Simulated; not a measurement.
# Rb2PdI2Br4: a I atom hops into a vacancy

Method: DFT PBEsol, plane waves, PAW, scalar-relativistic, no spin polarisation.

## (1) The structure to begin with

The cell holds 17 atoms (Br8I3Pd2Rb4): a = 7.475 Å, b = 7.475 Å, c = 14.950 Å, α = 111.43°, β = 111.43°, γ = 105.63°.

The empty site lies at (4.30, 4.21, -1.39) Å, and I16 starts at (4.25, 4.20, 1.39) Å. All atoms were shaken by about 0.02 Å to break the symmetry.

Structure file:

```xyz
17
Lattice="-4.2110 4.2110 4.5179 4.2110 -4.2110 4.5179 8.4220 8.4220 -9.0359" Properties=species:S:1:pos:R:3 pbc="T T T"
Br    1.7210    1.7224    0.0053
Br    2.4688   -2.5093    4.5134
Br    2.4878    2.5118    4.5395
Br   -2.5041    2.4578    4.5124
Rb    4.2372   -0.0030    2.2750
Rb   -0.0104    4.2167    2.2724
I    -0.0295   -0.0055    3.1514
I     0.0243   -0.0454    5.9018
Pd   -0.0270   -0.0253    0.0059
Br    5.9540    5.8973   -4.5216
Br    6.7057    1.7172   -0.0007
Br    6.7235    6.6745   -0.0105
Br    1.7344    6.7440    0.0023
Rb    8.4305    4.1844   -2.2135
Rb    4.2015    8.4783   -2.2474
I     4.2464    4.2044    1.3933
Pd    4.1737    4.1960   -4.5423
```

## (2) Relaxing the ends and the band

crystal.atoms is the first end and neb.final_atoms the second, which differs in I16 alone.

Contents of input.yaml:

```yaml
crystal:
  lattice:
    - [-4.210996, 4.210996, 4.517937]
    - [4.210996, -4.210996, 4.517937]
    - [8.421992, 8.421992, -9.035874]
  atoms:
    - { symbol: Br, position: [0.20510324, 0.20492871, 0.2044284] }
    - { symbol: Br, position: [0.20155438, 0.79262966, -0.00240347] }
    - { symbol: Br, position: [0.80062897, 0.79777405, 0.29681661] }
    - { symbol: Br, position: [0.79121836, 0.20206221, -0.0027452] }
    - { symbol: Rb, position: [0.25141244, 0.75488084, 0.25137621] }
    - { symbol: Rb, position: [0.75216183, 0.25024815, 0.24971677] }
    - { symbol: I, position: [0.34811535, 0.34525875, -0.00207666] }
    - { symbol: I, position: [0.64776617, 0.65603691, -0.0012532] }
    - { symbol: Pd, position: [-0.00234674, -0.00255182, -0.00310231] }
    - { symbol: Br, position: [0.1998163, 0.20655215, 0.70359219] }
    - { symbol: Br, position: [0.20381433, 0.79612848, 0.50005324] }
    - { symbol: Br, position: [0.79134636, 0.79716509, 0.79541265] }
    - { symbol: Br, position: [0.80101492, 0.20619933, 0.50334852] }
    - { symbol: Rb, position: [0.25187484, 0.75605113, 0.74892714] }
    - { symbol: Rb, position: [0.75795775, 0.25015257, 0.75277748] }
    - { symbol: I, position: [0.65341153, 0.65840009, 0.50171381] }
    - { symbol: Pd, position: [-0.00447605, -0.00712631, 0.49689994] }
kpoints:
  mp_grid: { grid: [2, 2, 2] }
magnetization:
  spin_polarized: false
scf:
  occupations: { method: cold, width: 0.15 }
hamiltonian:
  pseudopotentials: { kind: paw }
  xc: pbesol
basis:
  ecutwfc: 420
neb:
  images: 3
  relax_end_points: true
  climbing: true
  f_tol: 0.05
  max_iterations: 40
  order_check: false
  final_atoms:
    - { symbol: Br, position: [0.20510324, 0.20492871, 0.2044284] }
    - { symbol: Br, position: [0.20155438, 0.79262966, -0.00240347] }
    - { symbol: Br, position: [0.80062897, 0.79777405, 0.29681661] }
    - { symbol: Br, position: [0.79121836, 0.20206221, -0.0027452] }
    - { symbol: Rb, position: [0.25141244, 0.75488084, 0.25137621] }
    - { symbol: Rb, position: [0.75216183, 0.25024815, 0.24971677] }
    - { symbol: I, position: [0.34811535, 0.34525875, -0.00207666] }
    - { symbol: I, position: [0.64776617, 0.65603691, -0.0012532] }
    - { symbol: Pd, position: [-0.00234674, -0.00255182, -0.00310231] }
    - { symbol: Br, position: [0.1998163, 0.20655215, 0.70359219] }
    - { symbol: Br, position: [0.20381433, 0.79612848, 0.50005324] }
    - { symbol: Br, position: [0.79134636, 0.79716509, 0.79541265] }
    - { symbol: Br, position: [0.80101492, 0.20619933, 0.50334852] }
    - { symbol: Rb, position: [0.25187484, 0.75605113, 0.74892714] }
    - { symbol: Rb, position: [0.75795775, 0.25015257, 0.75277748] }
    - { symbol: I, position: [0.34595453, 0.35653997, 0.50471496] }
    - { symbol: Pd, position: [-0.00447605, -0.00712631, 0.49689994] }
```

On the command line:

```sh
> dft run input.yaml --threads 4 --pin off --max-ram 8192MiB --backend cpu --events-out ev --progress --plain --runs-dir out
```

What time and memory should one allow on 4 threads of Arm Neoverse V1, shared host?

About 14 min, with a peak of 3 GiB.
